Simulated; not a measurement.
**CH5ClSi2: geometry optimisation**

Aim: relax CH5ClSi2 at this level.

Program: an electronic-structure code. Level of theory: RKS BHLYP-D4/def2-SVPD. These are calculated values, not measurements.

### 1 Where the work starts

SMILES `[SiH3][SiH]=CCl`, 9 atoms, charge 0, spin multiplicity 1.

Atoms are counted from 1 here; the program's logs count them from 0.

Bond lengths: Si1–Si2 2.332 Å, Si1–H5 1.503 Å, Si1–H6 1.502 Å, Si1–H7 1.502 Å, Si2–C3 1.746 Å, Si2–H8 1.497 Å, C3–Cl4 1.746 Å, C3–H9 1.101 Å. Angles: Si2–Si1–H5 108.4°, Si2–Si1–H6 110.0°, Si2–Si1–H7 110.0°, H5–Si1–H6 109.5°, H5–Si1–H7 109.5°, H6–Si1–H7 109.3°, Si1–Si2–C3 120.2°, Si1–Si2–H8 123.6°, C3–Si2–H8 116.2°, Si2–C3–Cl4 122.8°, Si2–C3–H9 124.9°, Cl4–C3–H9 112.4°.

As a file:

```xyz
9
charge 0, multiplicity 1
Si   -0.2292    0.6349   -1.4944
Si    0.8277   -0.3272    0.3478
C    -0.0822   -0.6800    1.7957
Cl   -1.7892   -0.3429    1.9455
H     0.7895    0.8216   -2.5829
H    -0.8093    1.9672   -1.1155
H    -1.3277   -0.2647   -1.9836
H     2.2832   -0.6766    0.3795
H     0.3372   -1.1323    2.7080
```

### 2 Relaxation

The input, input.yaml:

```yaml
crystal:
  periodic: [false, false, false]
  atoms:
    - { symbol: Si, position_ang: [-0.229221, 0.634869, -1.494373] }
    - { symbol: Si, position_ang: [0.827729, -0.327151, 0.347771] }
    - { symbol: C, position_ang: [-0.082204, -0.680031, 1.795689] }
    - { symbol: Cl, position_ang: [-1.789235, -0.342918, 1.945493] }
    - { symbol: H, position_ang: [0.789527, 0.821639, -2.582918] }
    - { symbol: H, position_ang: [-0.809341, 1.967206, -1.115538] }
    - { symbol: H, position_ang: [-1.327719, -0.264657, -1.983572] }
    - { symbol: H, position_ang: [2.283226, -0.676614, 0.379462] }
    - { symbol: H, position_ang: [0.337228, -1.132345, 2.707976] }
basis:
  gaussian: { orbitals: def2-SVPD }
hamiltonian:
  xc: { name: BHLYP }
  dispersion: d4
output:
  forces: true
relax:
  f_tol: 0.003
  max_steps: 120
```

Command:

```
> dft run input.yaml --threads 1 --pin off --max-ram 2560MiB --backend cpu --events-out ev --progress --plain --runs-dir out
```

Output:

```text
Warning: RAYON_NUM_THREADS=1 ignored (pool sized by the plan → 1); use --threads N
The last accepted step is kept in <dir> (removed where the run ends without a failure and the disk answers)
Engine: dft, x86_64-unknown-linux-gnu
Functional definition: BHLYP
  parameter a = 0.5
  exchange = (1 - a)*b88_x + a*exact_x
  correlation = lyp_c
1374 factors; integrals over basis functions are off by at most 5.5e-4 eV
mean field evaluation 1: about -29381.7299 eV, gradient 3.0e1 eV
mean field evaluation 2: about -29378.7610 eV, gradient 4.2e1 eV
mean field evaluation 4: about -29384.2958 eV, gradient 8.3e-1 eV
mean field evaluation 8: about -29384.3094 eV, gradient 2.8e-2 eV
mean field -29384.30940923 eV, -1079.8534533888 hartree, gradient 6.6e-5 eV, S^2 0.000000; 0 other end points of the search recorded, 0 dependent functions left out
the calculation of the forces begins
reference -29384.30961633 eV, -1079.8534609995 hartree; 28, 28 occupied and 107, 107 virtual orbitals, 1374 factors
relax step   1: F+E_penalty+E_count = -29384.64113891 eV  Δ(F+E_penalty+E_count) = +0.000e0 eV  max|allowed force component| = 8.675e-1 eV/Å  Δτ_max = 0.0000 Å  (25 SCF iters, accepted)
these checks for a lower state are left out or cut short: starts, cluster_reference, orbital_swaps, neighbouring_geometries, increment
1374 factors; integrals over basis functions are off by at most 5.1e-4 eV
mean field evaluation 16: about -29384.3305 eV, gradient 2.3e0 eV
mean field -29384.34774418 eV, -1079.8548621723 hartree, gradient 1.1e-5 eV, S^2 0.000000; 0 other end points of the search recorded, 0 dependent functions left out
the calculation of the forces begins
reference -29384.34795012 eV, -1079.8548697406 hartree; 28, 28 occupied and 107, 107 virtual orbitals, 1374 factors
relax step   2: F+E_penalty+E_count = -29384.68118848 eV  Δ(F+E_penalty+E_count) = -4.005e-2 eV  max|allowed force component| = 3.631e-1 eV/Å  Δτ_max = 0.0305 Å  (32 SCF iters, accepted)
these checks for a lower state are left out or cut short: starts, cluster_reference, orbital_swaps, neighbouring_geometries, increment
1374 factors; integrals over basis functions are off by at most 5.0e-4 eV
mean field -29384.34967281 eV, -1079.8549330481 hartree, gradient 1.0e-5 eV, S^2 0.000000; 0 other end points of the search recorded, 0 dependent functions left out
the calculation of the forces begins
reference -29384.34987824 eV, -1079.8549405976 hartree; 28, 28 occupied and 107, 107 virtual orbitals, 1374 factors
relax step   3: F+E_penalty+E_count = -29384.68459384 eV  Δ(F+E_penalty+E_count) = -3.405e-3 eV  max|allowed force component| = 4.017e-2 eV/Å  Δτ_max = 0.0218 Å  (32 SCF iters, accepted)
these checks for a lower state are left out or cut short: starts, cluster_reference, orbital_swaps, neighbouring_geometries, increment
1374 factors; integrals over basis functions are off by at most 5.0e-4 eV
mean field evaluation 32: about -29384.3506 eV, gradient 6.9e-2 eV
mean field -29384.35058939 eV, -1079.8549667319 hartree, gradient 1.0e-5 eV, S^2 0.000000; 0 other end points of the search recorded, 0 dependent functions left out
the calculation of the forces begins
reference -29384.35079495 eV, -1079.8549742863 hartree; 28, 28 occupied and 107, 107 virtual orbitals, 1374 factors
relax step   4: F+E_penalty+E_count = -29384.68493411 eV  Δ(F+E_penalty+E_count) = -3.403e-4 eV  max|allowed force component| = 1.510e-2 eV/Å  Δτ_max = 0.0110 Å  (32 SCF iters, accepted)
these checks for a lower state are left out or cut short: starts, cluster_reference, orbital_swaps, neighbouring_geometries, increment
1374 factors; integrals over basis functions are off by at most 5.0e-4 eV
mean field -29384.35070391 eV, -1079.8549709403 hartree, gradient 2.5e-5 eV, S^2 0.000000; 0 other end points of the search recorded, 0 dependent functions left out
the calculation of the forces begins
reference -29384.35090949 eV, -1079.8549784953 hartree; 28, 28 occupied and 107, 107 virtual orbitals, 1374 factors
relax step   5: F+E_penalty+E_count = -29384.68497577 eV  Δ(F+E_penalty+E_count) = -4.166e-5 eV  max|allowed force component| = 1.256e-2 eV/Å  Δτ_max = 0.0031 Å  (24 SCF iters, accepted)
these checks for a lower state are left out or cut short: starts, cluster_reference, orbital_swaps, neighbouring_geometries, increment
1374 factors; integrals over basis functions are off by at most 5.0e-4 eV
mean field -29384.35062063 eV, -1079.8549678799 hartree, gradient 9.7e-6 eV, S^2 0.000000; 0 other end points of the search recorded, 0 dependent functions left out
the calculation of the forces begins
reference -29384.35082619 eV, -1079.8549754343 hartree; 28, 28 occupied and 107, 107 virtual orbitals, 1374 factors
relax step   6: F+E_penalty+E_count = -29384.68498222 eV  Δ(F+E_penalty+E_count) = -6.448e-6 eV  max|allowed force component| = 6.503e-3 eV/Å  Δτ_max = 0.0021 Å  (25 SCF iters, accepted)
these checks for a lower state are left out or cut short: starts, cluster_reference, orbital_swaps, neighbouring_geometries, increment
1374 factors; integrals over basis functions are off by at most 5.0e-4 eV
mean field -29384.35050309 eV, -1079.8549635604 hartree, gradient 1.1e-5 eV, S^2 0.000000; 0 other end points of the search recorded, 0 dependent functions left out
the calculation of the forces begins
reference -29384.35070864 eV, -1079.8549711143 hartree; 28, 28 occupied and 107, 107 virtual orbitals, 1374 factors
relax step   7: F+E_penalty+E_count = -29384.68499345 eV  Δ(F+E_penalty+E_count) = -1.123e-5 eV  max|allowed force component| = 7.116e-4 eV/Å  Δτ_max = 0.0029 Å  (25 SCF iters, accepted)
1374 factors; integrals over basis functions are off by at most 5.0e-4 eV
mean field evaluation 64: about -29384.3505 eV, gradient 2.6e-2 eV
mean field -29384.35050309 eV, -1079.8549635604 hartree, gradient 1.1e-5 eV, S^2 0.000000; 1 other end points of the search recorded, 0 dependent functions left out
the calculation of the forces begins
reference -29384.35070864 eV, -1079.8549711143 hartree; 28, 28 occupied and 107, 107 virtual orbitals, 1374 factors
Total energy: -29384.68519900 eV, -1079.8672634084 hartree
Atom 0 at    -0.229886     0.631719    -1.485939 Å, force    -0.000635     0.000151    -0.000092 eV/Å
Atom 1 at     0.820353    -0.329653     0.358377 Å, force     0.000092    -0.000178     0.000712 eV/Å
Atom 2 at    -0.074322    -0.675646     1.779772 Å, force    -0.000297     0.000224    -0.000233 eV/Å
Atom 3 at    -1.777099    -0.336779     1.922546 Å, force    -0.000153     0.000190    -0.000379 eV/Å
Atom 4 at     0.775079     0.815134    -2.557388 Å, force     0.000074    -0.000072     0.000141 eV/Å
Atom 5 at    -0.795501     1.942931    -1.104235 Å, force     0.000129     0.000102    -0.000023 eV/Å
Atom 6 at    -1.307431    -0.261281    -1.961675 Å, force     0.000065    -0.000126    -0.000114 eV/Å
Atom 7 at     2.255217    -0.666113     0.369045 Å, force     0.000087    -0.000027    -0.000069 eV/Å
Atom 8 at     0.333580    -1.120315     2.679486 Å, force     0.000638    -0.000265     0.000057 eV/Å
Dipole moment:     0.351061     0.031780    -0.290566 e Å
```

Run time: 65 s. Hardware: 1 thread of Intel Xeon Platinum 8259CL at 2.50GHz (Skylake/Cascade Lake), shared host; peak memory 0.37 GiB.

The steps of the relaxation:

```
step  energy from step 1 (eV)  largest force component (eV/Å)
   1                   0.0000                          0.8675
   2                  -0.0400                          0.3631
   3                  -0.0435                          0.0402
   4                  -0.0438                          0.0151
   5                  -0.0438                          0.0126
   6                  -0.0438                          0.0065
   7                  -0.0439                          0.0007
```

Bonds that changed most:

```
   bond  before (Å)  after (Å)  change (Å)
 Si2–C3       1.746      1.715      -0.031
 Si1–H7       1.502      1.478      -0.024
 Si1–H6       1.502      1.478      -0.024
 Si2–H8       1.497      1.474      -0.023
 Si1–H5       1.503      1.480      -0.022
  C3–H9       1.101      1.083      -0.018
 C3–Cl4       1.746      1.742      -0.004
Si1–Si2       2.332      2.330      -0.002
```

### 3 Outcome

| quantity | value |
| --- | --- |
| energy gained | 0.0439 eV |
| root mean square move | 0.026 Å |
| dipole moment | 2.19 D |

What this shows: Bond lengths: Si1–Si2 2.330 Å, Si1–H5 1.480 Å, Si1–H6 1.478 Å, Si1–H7 1.478 Å, Si2–C3 1.715 Å, Si2–H8 1.474 Å, C3–Cl4 1.742 Å, C3–H9 1.083 Å. Angles: Si2–Si1–H5 108.5°, Si2–Si1–H6 109.5°, Si2–Si1–H7 109.5°, H5–Si1–H6 109.7°, H5–Si1–H7 109.7°, H6–Si1–H7 109.9°, Si1–Si2–C3 120.3°, Si1–Si2–H8 122.6°, C3–Si2–H8 117.1°, Si2–C3–Cl4 122.6°, Si2–C3–H9 125.1°, Cl4–C3–H9 112.3°. No frequencies were computed here.
